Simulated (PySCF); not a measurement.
# C6H11FO: a tour of settings, part 3 of 3

PySCF 2.14.0. Atoms count from 0. Earlier steps stand in the parts before.

### 5 TDDFT and polarisability: PBE0/def2-SVPD

Job settings and geometry (Å):

```
{"job": {"kind": "uv", "xc": "PBE0", "basis": "def2-SVPD", "nstates": 12, "ntriplets": 0, "tda": true}, "charge": 0, "multiplicity": 1}
C      2.655897     0.018572     0.652424
O      1.385589     0.579188     0.880642
C      0.456891     0.341312    -0.149097
C     -0.730515     1.299907    -0.000175
C     -1.920692     0.518070    -0.545212
C     -1.675328    -0.895505    -0.019016
C     -0.160119    -1.079314    -0.103100
F      0.176544    -1.772915    -1.252751
H      2.609156    -1.069841     0.539873
H      3.260407     0.265829     1.522413
H      3.116825     0.443777    -0.247210
H      0.940616     0.467164    -1.129947
H     -0.858036     1.505418     1.062866
H     -0.561503     2.240714    -0.519175
H     -2.873934     0.926114    -0.214897
H     -1.899172     0.519294    -1.635953
H     -1.988661    -0.969771     1.021927
H     -2.188228    -1.661468    -0.598372
H      0.244459    -1.667294     0.727301
```

With the program's defaults for keys left out, this is: TDA PBE0/def2-SVPD, vertical, gas phase, core orbitals frozen in the response.

Standard output:

```text
coarse grid: 15512 points
cycle   1  E = -409.4326991357  dE =  9.132e-01  |g| = 6.530e-01  |ddm| = 6.365e+00
cycle   2  E = -409.3546129722  dE =  7.809e-02  |g| = 9.421e-01  |ddm| = 2.037e+00
cycle   3  E = -409.5158921682  dE = -1.613e-01  |g| = 8.493e-02  |ddm| = 1.148e+00
cycle   4  E = -409.5170202918  dE = -1.128e-03  |g| = 4.087e-02  |ddm| = 1.557e-01
cycle   5  E = -409.5173960609  dE = -3.758e-04  |g| = 6.043e-03  |ddm| = 7.414e-02
cycle   6  E = -409.5174016582  dE = -5.597e-06  |g| = 2.952e-03  |ddm| = 1.471e-02
final grid: 149152 points
cycle   7  E = -409.5827682038  dE = -5.908e-05  |g| = 1.178e-02  |ddm| = 2.089e-01
cycle   8  E = -409.5827350087  dE =  3.320e-05  |g| = 1.777e-02  |ddm| = 4.099e-02
cycle   9  E = -409.5827965161  dE = -6.151e-05  |g| = 1.188e-03  |ddm| = 2.304e-02
cycle  10  E = -409.5827968340  dE = -3.179e-07  |g| = 2.518e-04  |ddm| = 2.086e-03
cycle  11  E = -409.5827968475  dE = -1.350e-08  |g| = 7.584e-05  |ddm| = 7.181e-04
cycle  12  E = -409.5827968486  dE = -1.066e-09  |g| = 3.115e-05  |ddm| = 2.030e-04
cycle  13  E = -409.5827968488  dE = -1.824e-10  |g| = 5.270e-06  |ddm| = 4.842e-05
converged SCF energy = -409.5827968488

Static polarisability (au): isotropic 74.463, principal 66.155 72.092 85.142

Singlet excitations
state   eV       nm        f      main configurations
  1   7.1361    173.7   0.00840   H->L 0.84, H->L+1 0.12
  2   7.3493    168.7   0.00992   H->L+1 0.69, H->L+2 0.19
  3   7.5669    163.9   0.00440   H->L+2 0.75, H->L+1 0.14
  4   7.9650    155.7   0.01892   H->L+3 0.83
  5   8.3135    149.1   0.00070   H->L+4 0.68, H->L+5 0.15
  6   8.4588    146.6   0.01003   H->L+5 0.74, H->L+4 0.10
  7   8.6900    142.7   0.00670   H->L+7 0.41, H->L+6 0.35, H-1->L 0.10
  8   8.6971    142.6   0.00200   H-1->L 0.81
  9   8.7768    141.3   0.02052   H->L+6 0.43, H->L+7 0.43
 10   8.8626    139.9   0.02975   H-1->L+1 0.75, H-1->L+2 0.11
 11   8.8761    139.7   0.02266   H-2->L 0.84, H-2->L+1 0.08
 12   9.0043    137.7   0.00446   H-1->L+2 0.72, H-3->L 0.14
```

Run time: 20 s. Hardware: 1 thread of AMD EPYC 9R45, shared host; peak memory 1.1 GiB.

Frontier orbitals and where they lie:

```tsv
orbital	eV	atoms
HOMO−3	-9.57	C4 20 %, C5 12 %, O1 12 %
HOMO−2	-9.22	F7 27 %, C6 21 %, C5 14 %
HOMO−1	-8.94	O1 35 %, C2 16 %, F7 10 %
HOMO	-7.46	O1 52 %, C6 9 %, C2 9 %
LUMO	0.78	C4 10 %, C5 10 %, C0 9 %
LUMO+1	1.11	C0 15 %, H11 10 %, H10 9 %
LUMO+2	1.15	C0 10 %, H15 9 %, H13 8 %
```

With each of the 12 states as a Gaussian band of 0.4 eV half-width at 1/e, the curve within the window shown has maxima at 166 nm (ε 870), 140 nm (ε 3,600) L/(mol cm). Beyond the last state computed it falls off for lack of states. The curve at chosen wavelengths:

(nm, ε (L/mol/cm)): (133, 935), (135, 1795), (137, 2745), (140, 3556), (142, 3405), (144, 2844), (146, 2165), (149, 1409), (151, 1166), (153, 1065), (155, 1023), (158, 963), (160, 917), (162, 884), (164, 871), (167, 871), (169, 855), (171, 811), (173, 732), (176, 569), (178, 448), (180, 335), (182, 237), (185, 128), (187, 80), (189, 48)

Further results of this job:

```tsv
property	computed
dipole moment (D)	0.72
polarisability (Å³)	11.03
HOMO–LUMO gap (eV)	8.24
−ε(HOMO) (eV)	7.46
```

### 6 NMR shieldings: WP04/6-31G

Job settings and geometry (Å):

```
{"job": {"kind": "nmr", "xc": "WP04", "basis": "6-31G", "pop": true, "scf": {"level_shift": 0.9, "max_cycle": 78}}, "charge": 0, "multiplicity": 1}
C      2.390307     0.016715     0.587182
O      1.247030     0.521269     0.792578
C      0.411202     0.307181    -0.134187
C     -0.657464     1.169916    -0.000158
C     -1.728623     0.466263    -0.490691
C     -1.507795    -0.805954    -0.017114
C     -0.144107    -0.971383    -0.092790
F      0.158890    -1.595624    -1.127476
H      2.348240    -0.962857     0.485886
H      2.934366     0.239246     1.370172
H      2.805142     0.399399    -0.222489
H      0.846554     0.420448    -1.016952
H     -0.772232     1.354876     0.956579
H     -0.505353     2.016643    -0.467258
H     -2.586541     0.833503    -0.193407
H     -1.709255     0.467365    -1.472358
H     -1.789795    -0.872794     0.919734
H     -1.969405    -1.495321    -0.538535
H      0.220013    -1.500565     0.654571
```

Method: GIAO WP04/6-31G NMR shielding, non-relativistic, gas phase.

Standard output:

```text
final grid: 149152 points
cycle   1  E = -418.9789094397  dE =  3.291e+00  |g| = 1.048e+00  |ddm| = 4.223e+00
cycle   2  E = -419.2050291322  dE = -2.261e-01  |g| = 4.153e-01  |ddm| = 1.172e+00
cycle   3  E = -419.2376654504  dE = -3.264e-02  |g| = 1.268e-01  |ddm| = 4.054e-01
cycle   4  E = -419.2421467755  dE = -4.481e-03  |g| = 5.473e-02  |ddm| = 1.919e-01
cycle   5  E = -419.2431666310  dE = -1.020e-03  |g| = 2.540e-02  |ddm| = 9.424e-02
cycle   6  E = -419.2434475618  dE = -2.809e-04  |g| = 1.400e-02  |ddm| = 5.358e-02
cycle   7  E = -419.2435415452  dE = -9.398e-05  |g| = 7.806e-03  |ddm| = 3.332e-02
cycle   8  E = -419.2435741558  dE = -3.261e-05  |g| = 4.673e-03  |ddm| = 2.068e-02
cycle   9  E = -419.2435864423  dE = -1.229e-05  |g| = 2.930e-03  |ddm| = 1.314e-02
cycle  10  E = -419.2435913423  dE = -4.900e-06  |g| = 1.858e-03  |ddm| = 8.425e-03
cycle  11  E = -419.2435933225  dE = -1.980e-06  |g| = 1.244e-03  |ddm| = 5.478e-03
cycle  12  E = -419.2435941771  dE = -8.547e-07  |g| = 8.415e-04  |ddm| = 3.620e-03
cycle  13  E = -419.2435945529  dE = -3.757e-07  |g| = 5.666e-04  |ddm| = 2.391e-03
cycle  14  E = -419.2435947209  dE = -1.681e-07  |g| = 3.884e-04  |ddm| = 1.604e-03
cycle  15  E = -419.2435947978  dE = -7.683e-08  |g| = 2.674e-04  |ddm| = 1.080e-03
cycle  16  E = -419.2435948337  dE = -3.590e-08  |g| = 1.841e-04  |ddm| = 7.338e-04
cycle  17  E = -419.2435948505  dE = -1.680e-08  |g| = 1.266e-04  |ddm| = 5.017e-04
cycle  18  E = -419.2435948584  dE = -7.937e-09  |g| = 8.828e-05  |ddm| = 3.432e-04
cycle  19  E = -419.2435948622  dE = -3.825e-09  |g| = 6.130e-05  |ddm| = 2.368e-04
cycle  20  E = -419.2435948641  dE = -1.847e-09  |g| = 4.326e-05  |ddm| = 1.634e-04
cycle  21  E = -419.2435948650  dE = -9.092e-10  |g| = 2.994e-05  |ddm| = 1.138e-04
level shift removed, Fock matrix diagonalised once more
converged SCF energy = -419.2435948650

GIAO shielding tensors (ppm)
atom      isotropic    diamagn.    paramagn.     s11        s22        s33       span
  0 C      162.641     246.293     -83.651    134.355    144.306    209.262     74.907
  1 O      349.775     396.985     -47.209    326.841    339.874    382.611     55.769
  2 C      134.192     241.063    -106.871    117.862    125.130    159.585     41.723
  3 C      181.073     247.896     -66.823    153.002    190.211    200.006     47.004
  4 C      194.238     247.793     -53.555    171.792    204.124    206.798     35.006
  5 C      182.857     249.014     -66.156    159.325    190.637    198.611     39.286
  6 C      127.986     241.261    -113.275    104.523    119.197    160.237     55.714
  7 F      413.616     474.555     -60.939    357.635    407.571    475.643    118.008
  8 H       33.420      32.429       0.991     28.249     32.036     39.973     11.724
  9 H       33.099      33.310      -0.211     27.692     30.459     41.144     13.452
 10 H       33.742      32.578       1.164     28.934     31.238     41.054     12.120
 11 H       33.554      34.131      -0.576     31.376     33.594     35.693      4.317
 12 H       35.506      34.677       0.829     30.205     34.734     41.579     11.373
 13 H       35.220      34.213       1.007     30.131     32.955     42.573     12.442
 14 H       35.930      33.798       2.132     30.119     32.475     45.196     15.077
 15 H       35.524      33.985       1.539     31.031     32.526     43.015     11.984
 16 H       35.321      34.005       1.315     30.524     33.030     42.408     11.884
 17 H       35.544      34.081       1.463     30.329     32.878     43.426     13.098
 18 H       32.122      33.853      -1.731     30.156     31.098     35.112      4.956
```

Wall time 10 s (1 thread of AMD EPYC 9R45, shared host); peak memory 0.6 GiB.

All coordinates were scaled by 0.9, so these values belong to a distorted geometry and are kept out of the summary.

### 7 Run by run: spin-spin couplings

Couplings (Hz), each a mean over the pairs like the one named, with basis size and wall time:

```tsv
run	C6–F7	C6–H18	C2–H11	C5–H17	C3–H13	C3–H12	C0–H8	functions	time
PBE0/3-21G	-232.9	118.1	113.3	105.9	104.9	106.0	103.4	94	8.9 s
PBE0/pcseg-1	-185.1	162.5	152.5	144.1	144.6	142.9	143.9	167	17 s
```

### 8 Results

What follows sums up all 3 parts.

| quantity | value |
| --- | --- |
| largest coupling of the table (PBE0/3-21G) | ¹J(C,F) C6–F7, -232.9 Hz |
| lowest singlet (PBE0/def2-SVPD) | 7.14 eV (174 nm), f = 0.008 |
| brightest single state of those computed | state 10, 8.86 eV, f = 0.030 |
| range of J(C6,F7), mean over like pairs | -232.9 to -185.1 Hz |
| property runs in this session | 5, of which 0 failed and 2 gave unsound results |

Single values in the summary come from the first sound run of each kind (PBE0/3-21G; PBE0/def2-SVPD), which need not be the best level. The basis of PBE0/3-21G has no polarisation functions, so its couplings are far from converged. In the run at PBE0/3-21G, the largest coupling of the table is C6–F7, -232.9 Hz, of which the Fermi-contact term gives -272.2 Hz. Couplings across rotatable bonds belong to this one conformer; where others are populated, the observed values are averages. The first singlet state (HOMO→LUMO 0.84, HOMO→LUMO+1 0.12) lies at 7.14 eV and is weak; of the 12 states computed, the strongest absorption comes from states 10 to 11 together at 8.86 eV. At PBE0/def2-SVPD, states above −ε(HOMO) (7.46 eV) lie where TDDFT describes them poorly and they hang on the basis; the brightest is among them. The coupling C6–F7, as a mean over pairs of its kind, runs from -232.9 Hz (PBE0/3-21G) to -185.1 Hz (PBE0/pcseg-1). Couplings from bases without tight functions are rough.
